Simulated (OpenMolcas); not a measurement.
# Pt³⁺ among point charges: CASSCF and CASPT2 levels and susceptibility

Aim: the splitting of the states of Pt³⁺ in the field of 6 point charges, its lowest levels with spin-orbit coupling and its magnetic susceptibility.

Method: state-averaged CASSCF and CASPT2, spin-orbit coupling by RASSI with atomic mean-field integrals. Code: OpenMolcas 26.06.

**1. What is computed**

- Species: Pt³⁺ (platinum, Z = 78, 75 electrons)
- Basis: ANO-RCC-VDZP [7s6p4d2f], 59 functions
- Scalar Hamiltonian: DKH2, point nucleus
- Inactive shells: 1s 2s 2p 3s 3p 3d 4s 4p 4d 4f 5s 5p
- Active space: 7 electrons in 5 orbitals (5d)
- Some configurations of this space: 5d7
- Orbitals: optimised for each spin and parity, averaged over all roots

The outer shells:

5d7
```
5d [↑↓][↑↓][↑ ][↑ ][↑ ]
```

The ion sits among 6 point charges of -0.85 e arranged as a trigonal antiprism (D3d), 1.91 Å from the ion, with a polar angle of 55.3° against the regular 54.74°.

Each step is its own input file, run in one work folder so that later steps find the files of earlier ones. Labels, J, g values, rates, χT and fits are worked out afterwards by a script from the matrices that RASSI stores. The input lists half of the charges; inversion (Group=XYZ) makes the rest.

**2. GATEWAY and SEWARD: basis and integrals**

Contents of a.inp:

```
&GATEWAY
Coord
1

Pt 0.0 0.0 0.0
Basis=ANO-RCC-VDZP
Group=XYZ
NoMove
AngMom=0.0 0.0 0.0
AMFI
XField
3 Angstrom 0
0.000000 1.569972 1.087791 -0.850000
1.359635 -0.784986 1.087791 -0.850000
1.359635 0.784986 -1.087791 -0.850000
&SEWARD
```

Launch:

```sh
$ OMP_NUM_THREADS=1 MOLCAS_MEM=1689 MOLCAS_PROJECT=a pymolcas a.inp > a.log
```

Log:

```text
Basis set label: PT.ANO-RCC...7S6P4D2F.

      Electronic valence basis set:
      ------------------
      Associated Effective Charge  78.000000 au
      Associated Actual Charge     78.000000 au
      Nuclear Model: Point charge

      Shell  nPrim  nBasis  Cartesian Spherical Contaminant
         s      24       7        X
         p      21       6        X
         d      15       4                 X
         f      11       2                 X
                  Relativistic Douglas-Kroll-Hess integrals:
                    - DKH order of Hamiltonian: 2
                    - DKH order of Properties : 0
                  Atomic mean-field integrals
```

**3. CASSCF: quartets of even parity, 10 roots**

Contents of a.inp:

```
&RASSCF
FileOrb=start.orb
Symmetry=1
Spin=4
nActEl=7 0 0
Inactive=15 19
Ras2=5 0
CIRoot=10 10 1
SDav=10
CIMx=300
Iter=120 100
PrWF=0.3
OrbListing=Nothing
MaxOrb=0
>>> COPY $Project.JobIph JOB001
```

start.orb holds the contracted functions of the basis, ordered by shell, or the orbitals of the step before.

Log, shortened:

```text
[...]
      Number of active orbitals                  5
[...]
      Spin quantum number                      1.5
[...]
      Active orbitals                            5   0
[...]
      Number of CSFs                            10
      Number of root(s) required                10
[...]
      Convergence after  8 iterations
[...]
      Natural orbitals and occupation numbers for root  1
      sym 1:   1.026316   1.026316   1.973684   1.973684   1.000000
      Natural orbitals and occupation numbers for root  2
      sym 1:   1.026307   1.000000   1.973693   1.026307   1.973693
      Natural orbitals and occupation numbers for root  3
      sym 1:   1.002224   1.997776   1.000000   1.997776   1.002224
::    RASSCF root number  1 Total energy: -18398.19492286
::    RASSCF root number  2 Total energy: -18398.19492285
::    RASSCF root number  3 Total energy: -18398.19486044
[...]
::    RASSCF root number  7 Total energy: -18398.14306518
::    RASSCF root number  8 Total energy: -18398.11486556
::    RASSCF root number  9 Total energy: -18398.11486556
::    RASSCF root number 10 Total energy: -18398.11320499
```

**4. CASSCF: doublets of even parity, 40 roots**

Contents of a.inp:

```
&RASSCF
FileOrb=start.orb
Symmetry=1
Spin=2
nActEl=7 0 0
Inactive=15 19
Ras2=5 0
CIRoot=40 40 1
SDav=40
CIMx=300
Iter=120 100
PrWF=0.3
OrbListing=Nothing
MaxOrb=0
>>> COPY $Project.JobIph JOB002
```

Log, shortened:

```text
[...]
      Number of active orbitals                  5
[...]
      Spin quantum number                      0.5
[...]
      Active orbitals                            5   0
[...]
      Number of CSFs                            40
      Number of root(s) required                40
[...]
      Convergence after  7 iterations
[...]
      Natural orbitals and occupation numbers for root  1
      sym 1:   0.171392   1.959457   1.926164   1.926877   1.016110
      Natural orbitals and occupation numbers for root  2
      sym 1:   0.171380   1.915498   1.948117   1.948870   1.016135
      Natural orbitals and occupation numbers for root  3
      sym 1:   1.008890   1.168798   1.879418   1.879364   1.063529
::    RASSCF root number  1 Total energy: -18398.14247823
::    RASSCF root number  2 Total energy: -18398.14247820
::    RASSCF root number  3 Total energy: -18398.12350830
[...]
::    RASSCF root number 27 Total energy: -18398.06820974
::    RASSCF root number 28 Total energy: -18398.06820974
::    RASSCF root number 29 Total energy: -18398.03244682
::    RASSCF root number 30 Total energy: -18398.03167598
```

**5. RASSI: spin-orbit coupling between the states**

Contents of a.inp:

```
&RASSI
NrOfJobIphs=2 10 40
1 2 3 4 5 6 7 8 9 10
1 2 3 4 5 6 7 8 9 10 11 12 13 14 15 16 17 18 19 20 21 22 23 24 25 26 27
28 29 30 31 32 33 34 35 36 37 38 39 40
IphNames
JOB001
JOB002
EJob
SpinOrbit
DIPRint=1.0
SOCoupling=1000.0
Subsets=2
Property=9
'ANGMOM' 1 'ANGMOM' 2 'ANGMOM' 3 'MLTPL  1' 1 'MLTPL  1' 2 'MLTPL  1' 3
'AMFI' 1 'AMFI' 2 'AMFI' 3
SOProperty=3
'ANGMOM' 1 'ANGMOM' 2 'ANGMOM' 3
```

Log:

```text
SPIN-FREE ENERGIES:
  (Shifted by EMIN (a.u.) =     -18398.1949228606)

 SF State       Relative EMIN(au)   Rel lowest level(eV)    D:o, cm**(-1)      L_eff

     1             0.0000000000        0.0000000000              0.0000         3.0
     2             0.0000000078        0.0000002116              0.0017         3.0
     3             0.0000624171        0.0016984553             13.6990         3.0
     4             0.0236939380        0.6447448997           5200.2183         3.0
     5             0.0236939559        0.6447453845           5200.2222         3.0
     6             0.0242491196        0.6598521599           5322.0666         3.0
     7             0.0518576770        1.4111192776          11381.4445         3.0
    11             0.0524446283        1.4270910360          11510.2655         4.0
    12             0.0524446633        1.4270919896          11510.2731         4.0
    13             0.0714145599        1.9432891722          15673.6842         4.3
    14             0.0714145767        1.9432896291          15673.6879         4.3
    15             0.0715747700        1.9476487130          15708.8463         4.3
    16             0.0730218963        1.9870270247          16026.4538         3.9
    17             0.0730219058        1.9870272828          16026.4559         3.9
    18             0.0733251074        1.9952778180          16093.0009         3.9
     8             0.0800573040        2.1784702204          17570.5473         1.1
     9             0.0800573047        2.1784702409          17570.5474         1.1
    10             0.0817178661        2.2236564189          17934.9985         1.1
    19             0.0886687873        2.4128006196          19460.5494         4.0
    20             0.0913602494        2.4860390332          20051.2571         2.8
    21             0.0918522188        2.4994262037          20159.2319         2.8
    22             0.0918522218        2.4994262853          20159.2325         2.8
    23             0.1026774529        2.7939958299          22535.0961         4.4
    24             0.1027031287        2.7946945025          22540.7313         4.5
    25             0.1027031331        2.7946946243          22540.7323         4.5
    26             0.1045964905        2.8462155017          22956.2762         4.7
    27             0.1047057657        2.8491890331          22980.2593         4.6
    28             0.1047057732        2.8491892376          22980.2610         4.6
    29             0.1120838546        3.0499570586          24599.5627         4.2
    30             0.1120838633        3.0499572961          24599.5646         4.2
    31             0.1228690452        3.3434370478          26966.6384         3.1
    32             0.1235853029        3.3629274117          27123.8388         3.1
    33             0.1235853241        3.3629279882          27123.8434         3.1
    34             0.1251967027        3.4067758341          27477.5002         4.2
    35             0.1251967101        3.4067760346          27477.5018         4.2
    36             0.1264551791        3.4410207216          27753.7038         4.3
    37             0.1267131160        3.4480395408          27810.3144         3.4
    38             0.1267131202        3.4480396559          27810.3153         3.4
    39             0.1624760399        4.4211982775          35659.3690         3.0
    40             0.1632468823        4.4421739683          35828.5493         3.0
Eigenvalues of complex Hamiltonian:
   -----------------------------------
  (Shifted by EMIN (a.u.) =     -18398.1949228606)

 SO State       Relative EMIN(au)   Rel lowest level(eV)    D:o, cm**(-1)     J-value

     1            -0.0447958652        0.0000000000              0.0000         3.6
     2            -0.0447958652        0.0000000000              0.0000         3.6
     3            -0.0408630283        0.1070179430            863.1579         3.6
     4            -0.0408630283        0.1070179430            863.1579         3.6
     5            -0.0408604112        0.1070891583            863.7323         3.5
     6            -0.0408604112        0.1070891583            863.7323         3.5
     7            -0.0311850989        0.3703678195           2987.2179         2.8
     8            -0.0311850989        0.3703678195           2987.2179         2.8
     9            -0.0311757415        0.3706224454           2989.2716         4.0
    10            -0.0311757415        0.3706224454           2989.2716         4.0
    11             0.0045915683        1.3439005287          10839.2888         2.6
    12             0.0045915683        1.3439005287          10839.2888         2.6
    13             0.0074263380        1.4210385415          11461.4488         2.2
    14             0.0074263380        1.4210385415          11461.4488         2.2
    15             0.0076421368        1.4269107263          11508.8112         2.5
    16             0.0076421368        1.4269107263          11508.8112         2.5
    17             0.0163765053        1.6645850012          13425.7835         2.8
    18             0.0163765053        1.6645850012          13425.7835         2.8
    19             0.0174711514        1.6943718403          13666.0305         2.3
    20             0.0174711514        1.6943718403          13666.0305         2.3
    21             0.0178953693        1.7059153957          13759.1356         2.1
    22             0.0178953693        1.7059153957          13759.1356         2.1
    23             0.0233036887        1.8530832632          14946.1245         2.2
    24             0.0233036887        1.8530832632          14946.1245         2.2
    25             0.0323564476        2.0994213837          16932.9754         1.9
    26             0.0323564476        2.0994213837          16932.9754         1.9
    27             0.0328677412        2.1133343910          17045.1914         1.8
    28             0.0328677412        2.1133343910          17045.1914         1.8
    29             0.0457130556        2.4628732020          19864.4120         2.9
    30             0.0457130556        2.4628732020          19864.4120         2.9
    31             0.0458882812        2.4676413352          19902.8696         3.6
    32             0.0458882812        2.4676413352          19902.8696         3.6
    33             0.0519149487        2.6316353099          21225.5702         3.0
    34             0.0519149487        2.6316353099          21225.5702         3.0
    35             0.0524745254        2.6468621702          21348.3831         2.7
    36             0.0524745254        2.6468621702          21348.3831         2.7
    37             0.0552599361        2.7226570552          21959.7101         2.0
    38             0.0552599361        2.7226570552          21959.7101         2.0
    39             0.0592073631        2.8300720162          22826.0702         3.0
    40             0.0592073631        2.8300720162          22826.0702         3.0
    41             0.0599464400        2.8501833225          22988.2788         2.7
Weights of the five most important spin-orbit-free states for each spin-orbit state.

 SO State  Total energy (au)           Spin-free states, spin, and weights
 -------------------------------------------------------------------------------------------------------
    1        -0.044796       3 1.5  0.2774    1 1.5  0.2730    2 1.5  0.2730   19 0.5  0.0595    4 1.5  0.0242
    2        -0.044796       3 1.5  0.2774    1 1.5  0.2730    2 1.5  0.2730   19 0.5  0.0595    4 1.5  0.0242
    3        -0.040863       1 1.5  0.2991    2 1.5  0.2990    4 1.5  0.0926    5 1.5  0.0926    6 1.5  0.0689
    4        -0.040863       1 1.5  0.2991    2 1.5  0.2990    4 1.5  0.0926    5 1.5  0.0926    6 1.5  0.0689
    5        -0.040860       3 1.5  0.3936    2 1.5  0.1047    1 1.5  0.1047    6 1.5  0.0947    5 1.5  0.0781
    6        -0.040860       3 1.5  0.3936    2 1.5  0.1047    1 1.5  0.1047    6 1.5  0.0947    5 1.5  0.0781
    7        -0.031185       6 1.5  0.2282    3 1.5  0.1228    2 1.5  0.1109    1 1.5  0.1109    7 1.5  0.0919
    8        -0.031185       6 1.5  0.2282    3 1.5  0.1228    2 1.5  0.1109    1 1.5  0.1109    7 1.5  0.0919
    9        -0.031176       4 1.5  0.1727    5 1.5  0.1727    1 1.5  0.1168    2 1.5  0.1168    3 1.5  0.1119
   10        -0.031176       4 1.5  0.1727    5 1.5  0.1727    1 1.5  0.1168    2 1.5  0.1168    3 1.5  0.1119
   11         0.004592       1 1.5  0.2739    2 1.5  0.2739    3 1.5  0.2461    4 1.5  0.0555    5 1.5  0.0555
   12         0.004592       1 1.5  0.2739    2 1.5  0.2739    3 1.5  0.2461    4 1.5  0.0555    5 1.5  0.0555
```

These steps: 11 s of run time, 1 thread of Arm Neoverse V1, shared host.

Spin-free states, with their symmetry labels:

```csv
state,degeneracy,E (cm-1),free-ion L (%)
4E,2,0,F (98)
4A2,1,14,F (98)
4E,2,5200,F (100)
4A1,1,5322,F (100)
4A2,1,11381,F (100)
2E,2,11510,G (55)
2E,2,15674,G (66)
2A2,1,15709,G (68)
2E,2,16026,G (82)
2A1,1,16093,G (82)
4E,2,17571,P (98)
4A2,1,17935,P (98)
2A1,1,19461,G (100)
2A2,1,20051,P (67)
2E,2,20159,P (67)
2A1,1,22535,H (66)
2E,2,22541,H (70)
2A2,1,22956,H (77)
2E,2,22980,H (74)
2E,2,24600,H (63)
2A1,1,26967,D (70)
2E,2,27124,D (72)
2E,2,27478,H (57)
2A2,1,27754,H (62)
```

With spin-orbit coupling:

```tsv
E (cm-1)	Degeneracy	Label	2S+1	g
0.0	2	E1/2	4	4.64 5.02 5.02
863.2	2	E1/2	4	2.65 4.23 4.24
863.7	2	E3/2	4	0.00 0.01 6.38
2987	2	E3/2	4	0.00 0.00 7.56
2989	2	E1/2	4	1.91 5.07 5.07
10839	2	E1/2	4	0.93 1.42 1.42
11461	2	E1/2	4	0.99 0.99 2.47
11509	2	E3/2	4	0.00 0.00 2.39
13426	2	E1/2	4	2.94 2.94 2.94
13666	2	E3/2	4	0.00 0.00 1.87
13759	2	E1/2	4	0.06 0.06 1.81
14946	2	E1/2	4	0.12 0.12 0.32
16933	2	E1/2	4	0.48 0.54 0.54
17045	2	E3/2	4	0.00 0.00 0.81
19864	2	E3/2	2	0.00 0.00 4.40
19903	2	E1/2	2	1.85 2.43 2.43
21226	2	E1/2	2	0.19 0.19 1.92
21348	2	E3/2	2	0.00 0.00 1.98
21960	2	E1/2	4	1.90 1.90 2.63
22826	2	E1/2	2	0.27 2.00 2.00
22988	2	E3/2	2	0.00 0.00 2.82
24216	2	E3/2	4	0.00 0.00 4.28
24251	2	E1/2	4	2.19 2.39 2.39
24303	2	E1/2	2	2.26 2.55 2.55
```

The table of states holds 24 of 33 computed; the rest, higher up, is left out. Principal g values are given for doublets only; a zero marks a field direction without first-order Zeeman splitting.

Powder χT (cm³ K/mol): 2.26 at 2 K, 2.27 at 5 K, 2.30 at 10 K, 2.34 at 20 K, 2.47 at 50 K, 2.70 at 100 K, 2.92 at 150 K, 3.14 at 200 K, 3.35 at 250 K, 3.54 at 300 K.

**6. CASPT2: IPEA 0.25, imaginary shift 0.1 (closed shells correlated: 5s 5p)**

Contents of a.inp:

```
>>> COPY JOB001 $Project.JobIph
&CASPT2
Multistate=10 1 2 3 4 5 6 7 8 9 10
NoMult
Frozen=14 16
IPEA=0.25
Imaginary=0.1
MaxIter=60
WThr=0.0 0.3 0.05
PrWF=0.5
NoMix
>>> COPY JOB002 $Project.JobIph
&CASPT2
Multistate=40 1 2 3 4 5 6 7 8 9 10 11 12 13 14 15 16 17 18 19 20 21 22
23 24 25 26 27 28 29 30 31 32 33 34 35 36 37 38 39 40
NoMult
Frozen=14 16
IPEA=0.25
Imaginary=0.1
MaxIter=60
WThr=0.0 0.3 0.05
PrWF=0.5
NoMix
```

Launch:

```sh
$ OMP_NUM_THREADS=1 MOLCAS_MEM=1689 MOLCAS_PROJECT=a pymolcas a.inp > a.log
```

Log, shortened:

```text
[...]
      Active orbitals                            5   0
[...]
      E2 (Variational):          -0.2464907862
      Total energy:          -18398.4414136468
[...]
::    CASPT2 Root  1     Total energy: -18398.44141365
::    CASPT2 Root  2     Total energy: -18398.44144078
[...]
::    CASPT2 Root 27     Total energy: -18398.32054688
::    CASPT2 Root 28     Total energy: -18398.32073724
::    CASPT2 Root 29     Total energy: -18398.29365423
::    CASPT2 Root 30     Total energy: -18398.29311166
```

Time for this run: 4.3 s (1 thread of Arm Neoverse V1, shared host).

SS-CASPT2: lowest energy less the reference's lowest, -0.2465 hartree; reference weights 0.942 to 0.950.

Spin-free states, with their symmetry labels:

```csv
state,degeneracy,E (cm-1),free-ion L (%)
4E,2,0,F (98)
4A2,1,71,F (98)
4E,2,5308,F (100)
4A1,1,5356,F (100)
2E,2,10600,G (55)
4A2,1,12162,F (100)
2E,2,14546,G (66)
2A2,1,14579,G (68)
2A1,1,14603,G (82)
2E,2,14617,G (82)
4E,2,15773,P (98)
4A2,1,16229,P (98)
2A2,1,17541,P (67)
2E,2,17692,P (67)
2A1,1,18248,G (100)
2A1,1,21296,H (66)
2E,2,21412,H (70)
2A2,1,21961,H (77)
2E,2,22012,H (74)
2E,2,23244,H (63)
2A1,1,25037,D (70)
2E,2,25233,D (72)
2E,2,26509,D (47)
2E,2,26525,H (57)
```

With spin-orbit coupling:

```tsv
E (cm-1)	Degeneracy	Label	2S+1	g
0	2	E1/2	4	4.68 4.99 4.99
830	2	E1/2	4	2.74 4.17 4.17
860	2	E3/2	4	0.00 0.00 6.33
2920	2	E3/2	4	0.00 0.00 7.46
2930	2	E1/2	4	1.95 4.99 4.99
10890	2	E1/2	4	0.25 1.52 1.52
11070	2	E1/2	4	0.48 0.48 2.70
11110	2	E3/2	4	0.00 0.00 1.67
13240	2	E3/2	4	0.00 0.00 1.14
13320	2	E1/2	4	0.05 0.05 0.96
13540	2	E1/2	4	2.74 2.74 3.27
14520	2	E1/2	4	0.02 0.02 0.40
15800	2	E1/2	4	0.00 0.34 0.34
15940	2	E3/2	4	0.00 0.00 0.38
19260	2	E3/2	2	0.00 0.00 4.63
19280	2	E1/2	2	1.83 2.64 2.64
20380	2	E1/2	2	0.46 0.46 1.28
20510	2	E3/2	2	0.00 0.00 1.93
20530	2	E1/2	4	1.78 1.78 2.06
21980	2	E1/2	4	0.71 1.41 1.41
22110	2	E3/2	4	0.00 0.00 2.35
22940	2	E1/2	2	2.14 2.70 2.70
23250	2	E1/2	4	1.28 1.85 1.85
23280	2	E3/2	4	0.00 0.00 2.91
```

Powder χT (cm³ K/mol): 2.25 at 2 K, 2.27 at 5 K, 2.29 at 10 K, 2.33 at 20 K, 2.47 at 50 K, 2.69 at 100 K, 2.92 at 150 K, 3.14 at 200 K, 3.35 at 250 K, 3.54 at 300 K.

**7. The methods side by side**

A. CASSCF
B. SS-CASPT2, IPEA 0.25, imaginary shift 0.1 (closed shells correlated: 5s 5p)

```csv
method,ground state,first state of that spin (cm-1),first gap with spin-orbit (cm-1),χT at 300 K
A,4E,4A2 13.7,863.2,3.54
B,4E,4A2 71.18,834.6,3.54
```

**8. Summary of results**

| quantity | value |
| --- | --- |
| method | SS-CASPT2, IPEA 0.25, imaginary shift 0.1 (closed shells correlated: 5s 5p) |
| spin-free ground state | 4E, 2-fold in its orbital part |
| first state of the same spin within the active space | 4A2 at 71.2 cm⁻¹ |
| lowest level | 2-fold E1/2, g = 4.68, 4.99, 4.99 |
| next level | 834.6 cm⁻¹ |
| χT at 300 K | 3.54 cm³ K/mol |
| effective moment at 300 K | 5.32 μB |

Cost by method:

```csv
method,time of its own steps,time with the reference
A. CASSCF,11 s,11 s
"B. SS-CASPT2, IPEA 0.25, imaginary shift 0.1, +5s 5p",4.3 s,16 s
```

Times are of one thread on a shared host.

**Reading.** The spin-free ground state (4E) comes to 98 % from free-ion F terms and keeps the highest spin of the shell. χT at 300 K is 3.54, against 1.88 cm³ K/mol for the spin alone, so orbital moment adds to it. An active space of the d shell alone favours high spin; real ions in strong fields can be low spin. CASPT2 does not keep the components of a term degenerate, and the means are used. The field of point charges can differ much from that of real complexes. With metal d orbitals alone active, the gaps between spin states are rough; where two lie within a few thousand cm-1, their order is open. This is an electrostatic model: the charges have no orbitals.
